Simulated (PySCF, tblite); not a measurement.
**C3H10GeN2: infrared bands, NMR shifts, spin-spin couplings, electronic excitations and K edges in gas and solvents**

Aim: compute the infrared bands, NMR shifts, spin-spin couplings, electronic excitations and K edges of C3H10GeN2 (`[H]/N=[CH]/[GeH2][N](C)C`), and see what a dielectric continuum does where one was used.

Computed with tblite 0.8.0 and PySCF 2.14.0, with density-fitted response routines of our own, on a single molecule, in the gas phase or a continuum. Atoms are numbered from 0 throughout.

## Step 1: The starting structure

16 atoms, charge 0, multiplicity 1; geometry from: force field or distance geometry start.

Bonds of the start (Å): C0–N1 1.43, N1–C2 1.40, N1–Ge3 1.84, Ge3–C4 1.93, C4–N5 1.27, C0–H6 1.11, C0–H7 1.10, C0–H8 1.12, C2–H9 1.12, C2–H10 1.10, C2–H11 1.13, Ge3–H12 1.57, Ge3–H13 1.54, C4–H14 1.09, N5–H15 1.04.

## Step 2: Relaxing the molecule with GFN2-xTB

The job: settings as JSON, then the geometry in Å.

```
{"job": {"kind": "relax", "xc": "GFN2-xTB", "basis": "xTB"}, "charge": 0, "multiplicity": 1}
C     -1.157000    -0.688200     1.330500
N     -0.659600     0.206600     0.338800
C     -1.376100     1.370300     0.046800
Ge     0.290500    -0.547600    -1.043800
C      2.135100    -0.046300    -0.777000
N      2.821900    -0.718400     0.053500
H     -0.857200    -0.344800     2.340500
H     -2.237400    -0.890700     1.304900
H     -0.653000    -1.673700     1.182500
H     -2.480000     1.265700    -0.092000
H     -1.150800     2.157400     0.779800
H     -0.993600     1.747200    -0.941900
H      0.115200    -2.103700    -0.994700
H     -0.183200    -0.055100    -2.423000
H      2.558600     0.792300    -1.338100
H      3.818900    -0.462100     0.221600
```

The run is started by

```sh
> OMP_NUM_THREADS=1 python probes_run.py task.json out
```

The driver reads the jobs from task.json and runs them one after another.

What it wrote:

```text
step      E/eV     max force
  0    -522.82700    2.172
  1    -522.97121    1.133
  2    -523.00490    0.843
  3    -523.03009    0.438
  4    -523.05389    0.384
  5    -523.06758    0.330
  6    -523.08136    0.315
  7    -523.09086    0.345
  8    -523.10333    0.327
  9    -523.11926    0.393
 10    -523.13672    0.319
 11    -523.14741    0.187
 12    -523.15349    0.202
 13    -523.15875    0.211
 14    -523.16424    0.253
 15    -523.17029    0.219
 16    -523.17575    0.167
 17    -523.18049    0.152
 18    -523.18565    0.191
 19    -523.19201    0.223
 20    -523.19852    0.195
 21    -523.20398    0.171
 22    -523.20880    0.173
 23    -523.21375    0.181
 24    -523.21868    0.194
 25    -523.22284    0.143
 26    -523.22556    0.135
 27    -523.22739    0.121
 28    -523.22915    0.119
 29    -523.23086    0.090
 30    -523.23244    0.092
 31    -523.23380    0.104
 32    -523.23552    0.113
 33    -523.23725    0.109
 34    -523.23902    0.084
 35    -523.24071    0.110
 36    -523.24249    0.096
 37    -523.24425    0.102
 38    -523.24606    0.093
 39    -523.24811    0.123
 40    -523.25057    0.139
 41    -523.25327    0.135
 42    -523.25596    0.118
 43    -523.25850    0.118
 44    -523.26121    0.121
 45    -523.26449    0.170
 46    -523.26794    0.196
 47    -523.27075    0.145
 48    -523.27266    0.145
 49    -523.27061    0.191
 50    -523.27518    0.085
 51    -523.27602    0.063
 52    -523.27712    0.059
 53    -523.27733    0.052
 54    -523.27770    0.029
 55    -523.27790    0.031
 56    -523.27808    0.026
 57    -523.27818    0.023
 58    -523.27832    0.025
 59    -523.27854    0.032
 60    -523.27889    0.040
 61    -523.27929    0.038
 62    -523.27961    0.041
 63    -523.27985    0.039
 64    -523.28013    0.042
 65    -523.28046    0.044
 66    -523.28081    0.043
 67    -523.28108    0.038
 68    -523.28129    0.040
 69    -523.28147    0.033
 70    -523.28164    0.029
 71    -523.28177    0.029
 72    -523.28188    0.027
 73    -523.28198    0.026
 74    -523.28208    0.028
 75    -523.28218    0.020
 76    -523.28224    0.017
 77    -523.28229    0.017
 78    -523.28233    0.017
 79    -523.28238    0.019
 80    -523.28246    0.022
 81    -523.28253    0.025
 82    -523.28260    0.022
 83    -523.28265    0.021
 84    -523.28271    0.023
 85    -523.28278    0.024
 86    -523.28286    0.021
 87    -523.28291    0.013
 88    -523.28294    0.010
```

Hardware: 1 thread of Arm Neoverse V1, shared host.

The steps of the relaxation: (not every step is listed)

```
step  energy from step 0 (eV)  largest force (eV/Å)
   0                   0.0000                2.1723
   1                  -0.1442                1.1327
   2                  -0.1779                0.8433
   3                  -0.2031                0.4381
   4                  -0.2269                0.3845
   5                  -0.2406                0.3299
   6                  -0.2544                0.3153
   7                  -0.2639                0.3448
   8                  -0.2763                0.3272
  15                  -0.3433                0.2190
  22                  -0.3818                0.1726
  29                  -0.4039                0.0904
  36                  -0.4155                0.0955
  43                  -0.4315                0.1177
  50                  -0.4482                0.0849
  57                  -0.4512                0.0229
  64                  -0.4531                0.0422
  71                  -0.4548                0.0287
  78                  -0.4553                0.0166
  83                  -0.4556                0.0208
  84                  -0.4557                0.0232
  85                  -0.4558                0.0236
  86                  -0.4559                0.0208
  87                  -0.4559                0.0128
  88                  -0.4559                0.0100
```

Close pairs (by a distance rule), those that changed most:

```
   bond  before (Å)  after (Å)  change (Å)
Ge3–H12       1.567      1.495      -0.072
 Ge3–C4       1.930      1.985      +0.055
  N1–C2       1.397      1.446      +0.049
 C2–H11       1.125      1.090      -0.035
Ge3–H13       1.539      1.508      -0.031
  C0–H8       1.117      1.089      -0.027
  C2–H9       1.117      1.094      -0.024
  C0–N1       1.425      1.446      +0.021
```

The final coordinates are the input of the step that follows.

## Step 3: Vibrational analysis with GFN2-xTB

The job: settings as JSON, then the geometry in Å.

```
{"job": {"kind": "ir", "xc": "GFN2-xTB", "basis": "xTB"}, "charge": 0, "multiplicity": 1}
C     -1.111543    -0.671267     1.269062
N     -1.039788    -0.083158    -0.050220
C     -1.412327     1.314085    -0.038930
Ge     0.305995    -0.637321    -1.169299
C      2.114011    -0.016050    -0.633449
N      2.816632    -0.810309     0.038818
H     -0.451255    -0.175479     1.992893
H     -2.136786    -0.602628     1.643040
H     -0.830504    -1.721868     1.206903
H     -2.443243     1.414484     0.312180
H     -0.772463     1.920214     0.616782
H     -1.349181     1.711119    -1.052029
H      0.248412    -2.130489    -1.124444
H     -0.086723    -0.060646    -2.506034
H      2.419384     1.014086    -0.873019
H      3.721783    -0.455828     0.356336
```

What it wrote:

```text
mode    cm-1     km/mol
  1      41.3      4.04
  2      48.9      0.45
  3     110.8      4.11
  4     201.6      5.55
  5     216.9      7.24
  6     234.8      0.57
  7     261.7      2.19
  8     288.8     10.76
  9     328.2     11.62
 10     445.9     43.78
 11     525.6     31.79
 12     548.5     71.22
 13     572.1    116.73
 14     671.1     33.20
 15     708.0    304.31
 16     754.7    152.53
 17     976.2     50.90
 18    1037.9     20.39
 19    1050.3      0.11
 20    1088.2      1.14
 21    1131.1      4.02
 22    1155.0     27.37
 23    1192.9     44.08
 24    1237.1     11.48
 25    1340.1     58.59
 26    1414.3      0.20
 27    1422.4      2.05
 28    1472.3      1.97
 29    1479.8      7.59
 30    1500.5      7.56
 31    1508.9      1.62
 32    1685.2     63.26
 33    1928.4    316.64
 34    2047.6    414.02
 35    2774.6    138.31
 36    2865.3     64.88
 37    2873.2     76.93
 38    2947.5     17.92
 39    2951.2    116.33
 40    2992.1     37.61
 41    3000.4     32.03
 42    3248.1     64.59
```

The strongest bands and the atoms that carry them (share of the mass-weighted mode):

```
cm⁻¹  km/mol                                  atoms
 572   116.7  H15 35 %, C4 21 %, H14 21 %, H13 14 %
 708   304.3                     H13 64 %, H12 15 %
 755   152.5                     H13 50 %, H12 47 %
1928   316.6                     H13 87 %, H12 12 %
2048   414.0                     H12 87 %, H13 11 %
2775   138.3                               H14 93 %
2873    76.9                                H6 89 %
2951   116.3                       H7 67 %, H9 23 %
```

## Step 4: Optimising the geometry at PBE0-D3(BJ)/def2-SVP

The job: settings as JSON, then the geometry in Å.

```
{"job": {"xc": "PBE0", "basis": "def2-SVP", "d3": "d3bj", "grid": 1, "shake": 0.01, "kind": "geom"}, "charge": 0, "multiplicity": 1}
C     -1.091130    -0.696820     1.273240
N     -1.045470    -0.087680    -0.052380
C     -1.432530     1.311770    -0.047580
Ge     0.339220    -0.635060    -1.172830
C      2.111200    -0.022730    -0.644000
N      2.812720    -0.805490     0.036430
H     -0.441680    -0.177480     1.993140
H     -2.121330    -0.597180     1.637990
H     -0.832330    -1.716460     1.226250
H     -2.445940     1.412050     0.322200
H     -0.781330     1.917300     0.625610
H     -1.343380     1.712030    -1.045330
H      0.220130    -2.120280    -1.134040
H     -0.103410    -0.057880    -2.499030
H      2.414940     1.003320    -0.872760
H      3.721260    -0.441770     0.363810
```

What it wrote:

```text
step   0  E = -2305.83822652  max force = 0.042360
step   1  E = -2305.84513914  max force = 0.011995
step   2  E = -2305.84563075  max force = 0.002039
step   3  E = -2305.84568769  max force = 0.002255
step   4  E = -2305.84574198  max force = 0.001190
step   5  E = -2305.84576013  max force = 0.000457
step   6  E = -2305.84577764  max force = 0.000515
step   7  E = -2305.84578894  max force = 0.000436
optimisation converged
```

Run time: 89 s. Hardware: 1 thread of Arm Neoverse V1, shared host; peak memory 0.61 GiB.

The steps of the relaxation:

```
step  energy from step 0 (eV)  largest force component (eV/Å)
   0                   0.0000                          2.1782
   1                  -0.1881                          0.6168
   2                  -0.2015                          0.1048
   3                  -0.2030                          0.1160
   4                  -0.2045                          0.0612
   5                  -0.2050                          0.0235
   6                  -0.2055                          0.0265
   7                  -0.2058                          0.0224
```

Distances of close pairs at the start and the end, largest changes first:

```
   bond  before (Å)  after (Å)  change (Å)
  C0–H8       1.053      1.102      +0.049
Ge3–H12       1.490      1.536      +0.045
Ge3–H13       1.513      1.543      +0.030
 N1–Ge3       1.863      1.837      -0.027
 Ge3–C4       1.948      1.973      +0.025
  C2–H9       1.083      1.107      +0.023
 C2–H11       1.079      1.101      +0.023
  C0–N1       1.460      1.440      -0.020
```

The end geometry stands in the next job.

```
                         at the end point                value
  point group (found at 0.08 Å tolerance)                   C1
rotational constants (GHz, main isotopes)  3.508, 1.558, 1.376
                        dipole moment (D)                 1.91
```

## Step 5: Nuclear shieldings: PBE0/pcSseg-1

The job: settings as JSON, then the geometry in Å.

```
{"job": {"kind": "nmr", "xc": "PBE0", "basis": "pcSseg-1"}, "charge": 0, "multiplicity": 1}
C     -1.074831    -0.532368     1.309158
N     -1.048234     0.033570    -0.014491
C     -1.427319     1.419999    -0.067772
Ge     0.142093    -0.644366    -1.238234
C      2.008647    -0.176281    -0.802722
N      2.708996    -1.033857    -0.177408
H     -0.361445    -0.053643     2.013776
H     -2.083852    -0.432040     1.751878
H     -0.834972    -1.607143     1.278921
H     -2.444937     1.558807     0.344737
H     -0.754481     2.092326     0.507925
H     -1.446646     1.780352    -1.108392
H      0.021675    -2.174619    -1.197946
H     -0.248559    -0.027692    -2.597498
H      2.391199     0.832788    -1.070124
H      3.646152    -0.665156     0.030992
```

Level: GIAO PBE0/pcSseg-1 NMR shielding, non-relativistic, gas phase.

What it wrote:

```text
coarse grid: 57920 points
cycle   1  E = -2305.9358011123  dE = -2.569e-01  |g| = 9.250e-01  |ddm| = 3.555e+00
cycle   2  E = -2305.8580190610  dE =  7.778e-02  |g| = 1.069e+00  |ddm| = 1.176e+00
cycle   3  E = -2306.0046230984  dE = -1.466e-01  |g| = 2.293e-01  |ddm| = 8.206e-01
cycle   4  E = -2306.0151953722  dE = -1.057e-02  |g| = 7.849e-02  |ddm| = 1.837e-01
cycle   5  E = -2306.0162555670  dE = -1.060e-03  |g| = 1.726e-02  |ddm| = 5.346e-02
cycle   6  E = -2306.0163133968  dE = -5.783e-05  |g| = 6.266e-03  |ddm| = 1.693e-02
cycle   7  E = -2306.0163215768  dE = -8.180e-06  |g| = 8.171e-04  |ddm| = 6.100e-03
final grid: 122368 points
cycle   8  E = -2306.0163273220  dE = -5.536e-08  |g| = 8.233e-04  |ddm| = 2.218e-03
cycle   9  E = -2306.0163272287  dE =  9.326e-08  |g| = 1.119e-03  |ddm| = 1.935e-03
cycle  10  E = -2306.0163274768  dE = -2.480e-07  |g| = 1.481e-04  |ddm| = 1.021e-03
cycle  11  E = -2306.0163274816  dE = -4.815e-09  |g| = 4.307e-05  |ddm| = 1.499e-04
cycle  12  E = -2306.0163274818  dE = -2.765e-10  |g| = 2.823e-06  |ddm| = 3.078e-05
converged SCF energy = -2306.0163274818

GIAO shielding tensors (ppm)
atom      isotropic    diamagn.    paramagn.     s11        s22        s33       span
  0 C      142.212     245.366    -103.154    119.366    123.827    183.444     64.077
  1 N      241.209     328.828     -87.619    212.260    241.493    269.875     57.616
  2 C      141.190     244.310    -103.120    118.329    121.138    184.103     65.773
  3 Ge    1396.818    2756.430   -1359.612   1318.284   1353.639   1518.531    200.246
  4 C      -11.345     258.302    -269.648   -106.621    -51.874    124.459    231.080
  5 N     -166.862     319.163    -486.025   -560.699   -172.630    232.744    793.443
  6 H       28.835      30.744      -1.909     24.113     26.861     35.531     11.417
  7 H       28.826      29.135      -0.309     24.340     26.093     36.044     11.704
  8 H       28.507      30.366      -1.859     23.638     26.900     34.984     11.346
  9 H       28.726      28.638       0.087     24.261     25.953     35.963     11.702
 10 H       28.727      30.197      -1.470     23.898     26.642     35.642     11.745
 11 H       28.365      29.834      -1.468     23.542     26.819     34.735     11.193
 12 H       26.701      28.993      -2.292     20.770     22.280     37.053     16.283
 13 H       26.372      29.037      -2.665     20.422     22.118     36.575     16.153
 14 H       22.018      31.239      -9.222     20.299     21.184     24.570      4.272
 15 H       19.109      29.220     -10.111      9.887     23.383     24.058     14.171
```

Run time: 25 s. Hardware: 1 thread of Arm Neoverse V1, shared host; peak memory 0.83 GiB.

The references, computed at this level on geometries of the same kind, shield at (ppm): 1H TMS 31.27, 13C TMS 184.4, 15N NH3 265.7, 73Ge GeMe4 1330. Their shielding less the atom's gives the shift. The references are single molecules in the gas phase, so shifts against H2O, NH3, PH3, H3PO4 or CFCl3 are not on the usual liquid scales and can be off by tens of ppm. Atoms listed in one row are averaged.

```
                   atoms                             environment  σ (ppm)  δ (ppm)
                      C4               carbon bonded to Ge, N, H    -11.3    195.8
                  C0, C2                 carbon bonded to N, 3 H    141.7     42.7
                     H15      hydrogen on a nitrogen bonded to C    19.11    12.16
                     H14    hydrogen on a carbon bonded to Ge, N    22.02     9.25
                H12, H13  hydrogen on a germanium bonded to C, N    26.54     4.73
H6, H7, H8, H9, H10, H11        hydrogen on a carbon bonded to N    28.66     2.60
                      N5                 nitrogen bonded to C, H   -166.9    432.5
                      N1              nitrogen bonded to 2 C, Ge    241.2     24.5
                     Ge3           germanium bonded to C, N, 2 H     1397      -67
```

The run also stored atomic charges by several schemes (e):

```
 atoms  Mulliken    IAO  Hirshfeld  ESP fit
C0, C2     -0.07  -0.29      -0.07    -0.36
    N1     -0.85  -0.46      -0.18    -0.13
   Ge3      0.69   0.74       0.38     0.18
    C4     -0.27  -0.22      -0.04     0.32
    N5     -0.33  -0.40      -0.22    -0.67
```

Mayer bond orders: C0–N1 0.96, N1–C2 0.97, N1–Ge3 0.86, Ge3–C4 0.78, C4–N5 1.95.

[end of part 1 of 3]
